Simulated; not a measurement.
# Sn3GeTe4: a closer look at a trial structure

The task, for Sn3GeTe4: see whether it has a gap, which orbitals make up the states near it and how charge is shared and repeat the electronic structure at other levels of theory.

Computed with an electronic-structure code (DFT PBE, scalar-relativistic, plane waves, PAW, unless a step names another level, unless a step's input says otherwise).

1 further run of the same task is left out (set aside as unsound or not needed). Runs told in other sessions of the task aren't counted.

## 1. The system as given

It takes space group Pm-3m (No. 221, cubic). Conventional cell: a = 6.320 Å, b = 6.320 Å, c = 6.320 Å, α = 90.00°, β = 90.00°, γ = 90.00°. Sn (site symmetry 4/mmm) is surrounded by 6 Te at 3.16 Å. Ge (site symmetry m-3m) has 6 Te at 3.16 Å in its first shell of neighbours. Around Te (site symmetry m-3m) lie 6 Sn at 3.16 Å. Te (site symmetry 4/mmm) has 4 Sn at 3.16 Å and 2 Ge at 3.16 Å in its first shell of neighbours.

Structure file:

```
Sn Ge Te
1.0
     6.32024    0.00000    0.00000
     0.00000    6.32024    0.00000
     0.00000    0.00000    6.32024
Sn Ge Te
3 1 4
Direct
  0.50000 0.00000 0.50000
  0.00000 0.50000 0.50000
  0.50000 0.50000 0.00000
  0.00000 0.00000 0.00000
  0.50000 0.50000 0.50000
  0.00000 0.50000 0.00000
  0.50000 0.00000 0.00000
  0.00000 0.00000 0.50000
```

It is the end of an earlier relaxation with the same method, from a generated guess; it is a trial structure. At a tolerance of 0.02 Å it has space group Pm-3m (No. 221); it has 31.56 Å³/atom, an uncorrected energy of -0.21 eV/atom over the elements.

## 2. Bands, states and charges

input.yaml reads:

```yaml
crystal:
  lattice:
    - [6.3202446569, 0.0, 0.0]
    - [0.0, 6.3202446569, 0.0]
    - [0.0, 0.0, 6.3202446569]
  atoms:
    - { symbol: Sn, position: [0.5, 0.0, 0.5] }
    - { symbol: Sn, position: [0.0, 0.5, 0.5] }
    - { symbol: Sn, position: [0.5, 0.5, 0.0] }
    - { symbol: Ge, position: [0.0, 0.0, 0.0] }
    - { symbol: Te, position: [0.5, 0.5, 0.5] }
    - { symbol: Te, position: [0.0, 0.5, 0.0] }
    - { symbol: Te, position: [0.5, 0.0, 0.0] }
    - { symbol: Te, position: [0.0, 0.0, 0.5] }
basis:
  ecutwfc: 420
kpoints:
  mp_grid: { grid: [6, 6, 6] }
  band_path:
    path:
      - [[0.0, 0.0, 0.0], [0.0, 0.5, 0.0], [0.5, 0.5, 0.0], [0.0, 0.0, 0.0], [0.5, 0.5, 0.5], [0.0, 0.5, 0.0]]
      - [[0.5, 0.5, 0.5], [0.5, 0.5, 0.0]]
    npoints: 14
hamiltonian:
  xc: pbe
scf:
  occupations: { method: gaussian, width: 0.01 }
  n_extra_bands: 20
output:
  forces: true
  stress: true
  eigenvalues: true
  populations: true
  dos: { projected: true, de: 0.02, nscf_kmesh: { grid: [8, 8, 8] } }
  bader: true
  write_density: true
  write_potential: true
  elf: true
  volumetric_format: npy
```

Command:

```console
> dft run input.yaml --threads 1 --pin off --max-ram 2560MiB --backend cpu --events-out ev --progress --plain --runs-dir out
```

The program printed:

```text
Warning: RAYON_NUM_THREADS=1 ignored (pool sized by the plan → 1); use --threads N
scf.n_extra_bands = 20 over 60 filled bands (N_el = 120.0): the run solves 80 bands
Engine: dft, x86_64-unknown-linux-gnu
Pseudopotentials: kind: paw
Pseudopotential: Sn, paw, valence charge 14, recommended cutoff 420 eV (normal), Sn.paw
Pseudopotential: Ge, paw, valence charge 14, recommended cutoff 420 eV (normal), Ge.paw
Pseudopotential: Te, paw, valence charge 16, recommended cutoff 420 eV (normal), Te.paw
Functional definition: PBE
  parameter kappa = 0.804
  parameter beta = 0.06672455060314922
  exchange = pbe_x(kappa = kappa, mu = beta*pi^2/3)
  correlation = pbe_c(beta = beta)
Crystal: 8 atoms, lattice volume = 252.465 Å³
Basis set: ecut = 420 eV, 4945 PW (Γ), exchange–correlation on 90×90×90 points (8 copies of the dense FFT grid, shifted against one another)
Bands: 80, of which v1, the nominal top of the filled ones, is band 60 counted from 1 (59 counted from 0)
Symmetry: 48 space group operations
Space group: Pm-3m (ITA 221), of the structure as read, at distance tolerance 6.3e-5 Å
k-points: 20 of 216
Non-local potential: Sn, projectors of the file, l = 0: 2, l = 1: 2, l = 2: 2, l = 3: 2
Non-local potential: Ge, projectors of the file, l = 0: 2, l = 1: 2, l = 2: 3, l = 3: 1
Non-local potential: Te, projectors of the file, l = 0: 2, l = 1: 2, l = 2: 2, l = 3: 2
PAW form: soft (Blöchl's): semilocal exchange-correlation on the pseudo side does not see the compensation charge
PAW one-centre angular grid: Sn, 590 points (default); XC on 64 Gauss nodes
PAW one-centre angular grid: Ge, 590 points (default); XC on 64 Gauss nodes
PAW one-centre angular grid: Te, 590 points (default); XC on 64 Gauss nodes
Initial density: superposition of atomic densities (neutral atoms: chi_scale 0, normalization atom), corrected by the library's trained network
Initial wavefunctions: pseudopotential atomic-orbital guess
Functional: x = pbe(κ = 0.804, μ = 0.2195149727645171), c = pbe(β = 0.06672455060314922)
SCF iter   1: F=—  HF=-50289.157378 eV  |F-HF|=—  |Δ(HF+E_count)|=         —  Δρ=9.68e-4  dr2=1.14e-2  ethr=1.77e-3  ⟨swp⟩=7.2  Hψ=6728  notcnv=0  defer=75
preconditioner: auto → Resta (q_TF=auto, 2.410 Å⁻¹)  ε∞=3.5  [insulator: Δε(μ)=0.113 eV  Ē_g=9.329 eV  σ=0.010 eV  W_gap=1.00  n_scr=56 (ndim 8)  ℏωp=14.8 eV  f_vac=0.011  D(μ)=0.00/eV (n_scr^D=0)  ε∞_Penn≈3.5]
SCF iter   2: F=—  HF=-50289.150506 eV  |F-HF|=—  |Δ(HF+E_count)|=   6.87e-3  Δρ=4.83e-4  dr2=1.30e-3  ethr=9.53e-6  ⟨swp⟩=3.0  Hψ=2799  notcnv=0  defer=270
SCF iter   3: F=—  HF=-50289.150438 eV  |F-HF|=—  |Δ(HF+E_count)|=   6.80e-5  Δρ=1.51e-4  dr2=7.39e-5  ethr=1.08e-6  ⟨swp⟩=2.0  Hψ=2159  notcnv=0  defer=270
SCF iter   4: F=—  HF=-50289.150482 eV  |F-HF|=—  |Δ(HF+E_count)|=   4.47e-5  Δρ=6.87e-5  dr2=1.26e-5  ethr=6.16e-8  ⟨swp⟩=2.0  Hψ=2530  notcnv=0  defer=270
SCF iter   5: F=—  HF=-50289.150492 eV  |F-HF|=—  |Δ(HF+E_count)|=   9.75e-6  Δρ=1.57e-5  dr2=8.25e-7  ethr=1.05e-8  ⟨swp⟩=2.0  Hψ=1730  notcnv=0  defer=270
SCF iter   6: F=-50289.150492 eV  HF=-50289.150492 eV  |F-HF|=2.48e-8  |Δ(HF+E_count)|=   2.22e-7  Δρ=4.63e-6  dr2=4.61e-8  ethr=8.33e-11  ⟨swp⟩=20.0  Hψ=14264  notcnv=0
SCF 1 converged in 6 iterations: F = -50289.150492 eV  dr2 = 4.61e-8
NSCF: frozen V_eff on 86 k-points
NSCF: frozen V_eff on 35 k-points
SCF converged after 6 iterations
Free energy (F): -50289.150492 eV
Harris-Foulkes:  -50289.150492 eV  (|F-HF|=2.48e-8)
Internal energy: -50289.150492 eV  (E = F + TS)
E sigma→0 (E₀):  -50289.150492 eV
Fermi energy:    9.041832 eV
--- Per-component energies (eV) ---
  E_band       = -1520.889542
  E_kinetic    = 1383.674889
  E_local      = -10252.831904  (includes V_loc(G=0)·N_el)
  E_nonlocal   = -926.539334
  E_hartree    = 5958.023431
  E_xc         = -1720.531396
  E_vxc        = -767.979573  (∫ρ·V_xc dr)
  E_paw        = -33063.319165  (= ΣΔE_a)
  E_vpaw       = -2873.267179  (= ΣTr[D̂ρ^β])
  E_aug_tail   = -0.000431  (compensation charges beyond the density's cutoff)
  E_ewald      = -11667.626582
  E_smearing   = -0.000000  (= −TS)
  E_closure    = 0.000000  (closes the sum)
  Σ components = -50289.150492   (vs F -50289.150492, Δ=0.00e0)
--- Forces (eV/Å), atoms counted from 1 ---
  atom   1  Sn     0.00000000    -0.00000000    -0.00000000
  atom   2  Sn     0.00000000     0.00000000     0.00000000
  atom   3  Sn     0.00000000     0.00000000     0.00000000
  atom   4  Ge     0.00000000     0.00000000     0.00000000
  atom   5  Te     0.00000000     0.00000000     0.00000000
  atom   6  Te     0.00000000     0.00000000     0.00000000
  atom   7  Te    -0.00000000    -0.00000000     0.00000000
  atom   8  Te     0.00000000     0.00000000     0.00000000
  max |Σ_I F_I| component: 2.43e-28 eV/Å
--- Stress (GPa, compression-positive) ---
        0.000942       0.000000       0.000000
        0.000000       0.000942       0.000000
       -0.000000       0.000000       0.000942
  P = ⅓ Tr σ = 0.0009 GPa (0.009 kbar)
--- Band table (eV; the first three rows and the last of 20) ---
  k-point 0: bands = ["-27.9614", "-27.9614", "-27.9588", "-27.9588", "-27.9581", "-27.9575", "-27.9575", "-27.9575", "-27.9561", "-27.9554", "-27.9554", "-27.9548", "-27.9548", "-27.9548", "-27.9544", "-27.9544", "-27.9544", "-27.9534", "-27.9534", "-27.9534", "-16.4051", "-16.4051", "-16.4037", "-16.4037", "-16.4037", "-12.8528", "-12.8435", "-12.8435", "-12.8334", "-12.8334", "-12.8330", "-12.8330", "-12.8330", "-12.8290", "-12.8246", "-12.8246", "-12.8246", "-12.8208", "-12.8208", "-12.8208", "-3.5997", "-2.0984", "-2.0496", "-2.0496", "1.5318", "2.6334", "2.6334", "3.6634", "3.6634", "3.6634", "4.1642", "5.4386", "5.4386", "5.4386", "5.4689", "5.4689", "5.4689", "7.0155", "7.0155", "7.0155", "11.4053", "11.4053", "11.4053", "12.1235", "12.1235", "12.1235", "13.5169", "13.5169", "13.5169", "13.9561", "13.9561", "13.9561", "14.0006", "14.0006", "14.0006", "15.2682", "15.2682", "15.2682", "16.0058", "16.0058"]
  k-point 1: bands = ["-27.9614", "-27.9614", "-27.9588", "-27.9587", "-27.9581", "-27.9575", "-27.9574", "-27.9574", "-27.9560", "-27.9554", "-27.9554", "-27.9548", "-27.9547", "-27.9547", "-27.9544", "-27.9544", "-27.9544", "-27.9535", "-27.9535", "-27.9534", "-16.4051", "-16.4051", "-16.4037", "-16.4037", "-16.4037", "-12.8516", "-12.8434", "-12.8426", "-12.8345", "-12.8335", "-12.8330", "-12.8323", "-12.8323", "-12.8298", "-12.8246", "-12.8246", "-12.8246", "-12.8217", "-12.8217", "-12.8208", "-3.5227", "-2.2104", "-2.0516", "-2.0284", "1.3949", "2.3532", "2.4298", "3.7502", "3.7502", "3.7700", "4.2598", "5.2768", "5.2768", "5.5358", "5.5358", "5.9664", "6.0043", "6.8755", "6.8755", "7.5531", "11.1021", "11.4978", "11.7557", "11.7557", "12.1620", "12.1620", "12.5725", "13.0084", "13.4475", "13.4475", "13.5395", "13.9997", "13.9997", "14.3479", "14.3479", "14.4350", "15.0965", "15.0965", "16.0878", "16.4840"]
  k-point 2: bands = ["-27.9614", "-27.9613", "-27.9587", "-27.9586", "-27.9582", "-27.9575", "-27.9573", "-27.9573", "-27.9559", "-27.9555", "-27.9554", "-27.9548", "-27.9545", "-27.9545", "-27.9544", "-27.9544", "-27.9544", "-27.9538", "-27.9538", "-27.9534", "-16.4052", "-16.4051", "-16.4037", "-16.4037", "-16.4037", "-12.8488", "-12.8430", "-12.8402", "-12.8373", "-12.8339", "-12.8329", "-12.8316", "-12.8301", "-12.8301", "-12.8248", "-12.8248", "-12.8247", "-12.8238", "-12.8238", "-12.8208", "-3.2989", "-2.5529", "-1.9986", "-1.9838", "1.1466", "1.9320", "2.3318", "3.1526", "4.0017", "4.0017", "4.8636", "4.8636", "5.4787", "5.7683", "5.7683", "6.5308", "6.5308", "7.1103", "7.2592", "8.2709", "9.8429", "10.8807", "11.2214", "11.7732", "12.3104", "12.3104", "12.6695", "12.6695", "12.7446", "12.8436", "13.1853", "13.1853", "14.1941", "14.1941", "14.6415", "14.6415", "15.3576", "15.3576", "16.3213", "16.3213"]
  k-point 19: bands = ["-27.9612", "-27.9612", "-27.9584", "-27.9584", "-27.9584", "-27.9574", "-27.9574", "-27.9574", "-27.9555", "-27.9555", "-27.9555", "-27.9547", "-27.9544", "-27.9544", "-27.9541", "-27.9541", "-27.9541", "-27.9539", "-27.9539", "-27.9539", "-16.4052", "-16.4052", "-16.4037", "-16.4037", "-16.4037", "-12.8404", "-12.8404", "-12.8404", "-12.8395", "-12.8395", "-12.8395", "-12.8277", "-12.8277", "-12.8277", "-12.8275", "-12.8242", "-12.8242", "-12.8242", "-12.8239", "-12.8239", "-2.4014", "-2.3034", "-2.3034", "-2.3034", "0.1384", "0.8130", "0.8130", "0.8130", "7.3210", "7.3210", "7.3210", "7.3476", "7.3476", "7.3476", "7.4372", "7.4372", "8.1155", "8.9482", "8.9482", "8.9482", "9.1349", "9.2128", "9.2128", "9.2128", "9.2935", "9.2935", "9.2935", "9.4698", "9.4698", "9.5117", "9.5117", "9.5117", "16.9071", "16.9071", "16.9071", "16.9563", "17.5671", "17.5671", "17.5671", "18.0410"]
--- Löwdin populations: 8 sites ---
  site symbol       q [e]
     0     Sn     13.8531
     1     Sn     13.8531
     2     Sn     13.8531
     3     Ge     13.9952
     4     Te     16.0693
     5     Te     16.0481
     6     Te     16.0481
     7     Te     16.0481
  spilling = 0.001932 (of n_electrons = 120.000000)
--- Bader charges: 8 sites ---
  site symbol  charge [e]  shift [e]
     0     Sn      0.6540     0.0000
     1     Sn      0.6540     0.0000
     2     Sn      0.6540     0.0000
     3     Ge      0.4357     0.0000
     4     Te     -0.6388     0.0000
     5     Te     -0.5863     0.0000
     6     Te     -0.5863     0.0000
     7     Te     -0.5863     0.0000
  estimated error of the sums over rays = 4.2e-4 e
```

Wall time 4.9 min (1 thread of Intel Xeon at 2.50GHz (Skylake/Cascade Lake), shared host); peak memory 1.2 GiB.

Site by site:

```
atom  Löwdin electrons  Bader charge (e)  Bader volume (Å³)
 Sn1             13.85             +0.65               26.1
 Sn2             13.85             +0.65               26.1
 Sn3             13.85             +0.65               26.1
 Ge4             14.00             +0.44               24.0
 Te5             16.07             -0.64               37.1
 Te6             16.05             -0.59               37.7
 Te7             16.05             -0.59               37.7
 Te8             16.05             -0.59               37.7
```

The Löwdin counts miss 0.23 of the 120 electrons, which the atomic orbitals do not span, so they are no charges.

bands.tsv at the labelled points (eV, zero at the Fermi level; the bands nearest the Fermi level):

```
point  band 57  band 58  band 59  band 60  band 61  band 62  band 63  band 64
    Γ    -3.57    -2.03    -2.03    -2.03     2.36     2.36     2.36     3.08
    X    -2.11    -1.94    -0.92    -0.72     0.57     0.92     1.86     2.03
    M    -1.47    -0.96    -0.96    -0.91     0.61     0.61     0.98     1.01
    Γ    -3.57    -2.03    -2.03    -2.03     2.36     2.36     2.36     3.08
    R    -0.93    -0.09    -0.09    -0.09     0.09     0.17     0.17     0.17
    X    -2.11    -1.94    -0.92    -0.72     0.57     0.92     1.86     2.03
    R    -0.93    -0.09    -0.09    -0.09     0.09     0.17     0.17     0.17
    M    -1.47    -0.96    -0.96    -0.91     0.61     0.61     0.98     1.01
```

Counts of states by energy window (eV from the Fermi level), total and by projection:

| from | to | total | Sn 5s | Sn 5p | Ge 4p | Te 5p |
| --- | --- | --- | --- | --- | --- | --- |
| -8 | -7 | 4.25 | 2.53 | 0.07 | 0.00 | 1.05 |
| -7 | -6 | 1.68 | 1.01 | 0.03 | 0.00 | 0.34 |
| -6 | -5 | 0.56 | 0.14 | 0.11 | 0.03 | 0.20 |
| -5 | -4 | 3.18 | 0.09 | 1.00 | 0.28 | 1.74 |
| -4 | -3 | 6.26 | 0.13 | 1.58 | 0.60 | 3.81 |
| -3 | -2 | 6.84 | 0.22 | 1.29 | 0.56 | 4.53 |
| -2 | -1 | 5.07 | 0.41 | 0.71 | 0.24 | 3.45 |
| -1 | 0 | 2.36 | 0.43 | 0.29 | 0.10 | 1.43 |
| 0 | 1 | 3.84 | 0.04 | 1.86 | 1.18 | 0.35 |
| 1 | 2 | 5.19 | 0.09 | 2.69 | 0.82 | 1.11 |
| 2 | 3 | 5.74 | 0.10 | 2.23 | 0.84 | 1.53 |
| 3 | 4 | 6.33 | 0.07 | 2.11 | 0.68 | 1.67 |
| 4 | 5 | 5.74 | 0.03 | 1.72 | 0.25 | 1.26 |
| 5 | 6 | 4.89 | 0.01 | 0.82 | 0.06 | 0.63 |

A further 90 or so states lie below the table's range.

Density in a lattice plane of the grid's cell (edges 6.32 and 6.32 Å, at 0.000 of the third edge), which holds Sn and Ge and Te.

Ten even steps from ' ' (0.05 e/Å³) to '@' (56.22 e/Å³):
```
--..                  ..::..                  ..
                                                
                                                
                                                
                                                
                                                
                                                
                                                
::..                  ......                  ..
--::..                ::::::                ..::
::..                  ......                  ..
                                                
                                                
                                                
                                                
                                                
                                                
                                                
--..                  ..::..                  ..
@@==                ..::--::..                ==
```
Columns run along the first of these edges and rows up along the second, over one cell in 24 and 20 even steps from the bottom left corner. Atoms in the plane (fractional): Sn at (0.50, 0.50), Ge at (0.00, 0.00), Te at (0.50, 0.00), Te at (0.00, 0.50).

ELF in the same plane.

Ten even steps from ' ' (0.00) to '@' (0.63):
```
  ..==******##@@@@##==..  ..==##@@@@##******==..
==++******++++%%@@%%##++==++##%%@@%%++++******++
********==----**@@@@@@%%%%%%@@@@@@**----==******
****++==::....--**%%@@@@@@@@@@%%**--....::==++**
####**==::......::==**######**==::......::==**##
@@@@@@%%**--....::==++++++++++==::....--**%%@@@@
%%%%@@@@@@**----==++++++++++++++==----**@@@@@@%%
==++##%%@@%%++==++++++--::--++++++==++%%@@%%##++
  ..==##@@@@##++++++::      ::++++++##@@@@##==..
    ::##@@@@##++++++..      ..++++++##@@@@##::  
  ..==##@@@@##++++++::      ::++++++##@@@@##==..
==++##%%@@%%++==++++++--::--++++++==++%%@@%%##++
%%%%@@@@@@**----==++++++++++++++==----**@@@@@@%%
@@@@@@%%**--....::==++++++++++==::....--**%%@@@@
####**==::......::==**######**==::......::==**##
****++==::....--**%%@@@@@@@@@@%%**--....::==++**
********==----**@@@@@@%%%%%%@@@@@@**----==******
==++******++++%%@@%%##++==++##%%@@%%++++******++
  ..==******##@@@@##==..  ..==##@@@@##******==..
++  --**##**##@@@@##::      ::##@@@@##**##**--  
```
Columns run along the first of these edges and rows up along the second, over one cell in 24 and 20 even steps from the bottom left corner. Atoms in the plane (fractional): Sn at (0.50, 0.50), Ge at (0.00, 0.00), Te at (0.50, 0.00), Te at (0.00, 0.50).

Both are smooth fields of the valence electrons: close to the nuclei they are not physical.

Maxima of ELF outside the ion cores: 0.65 beside Te, off the lines to its neighbours, 1.3 Å from Te; 0.64 on the Te–Sn line, 1.3 Å from Te.

[end of part 1 of 3]
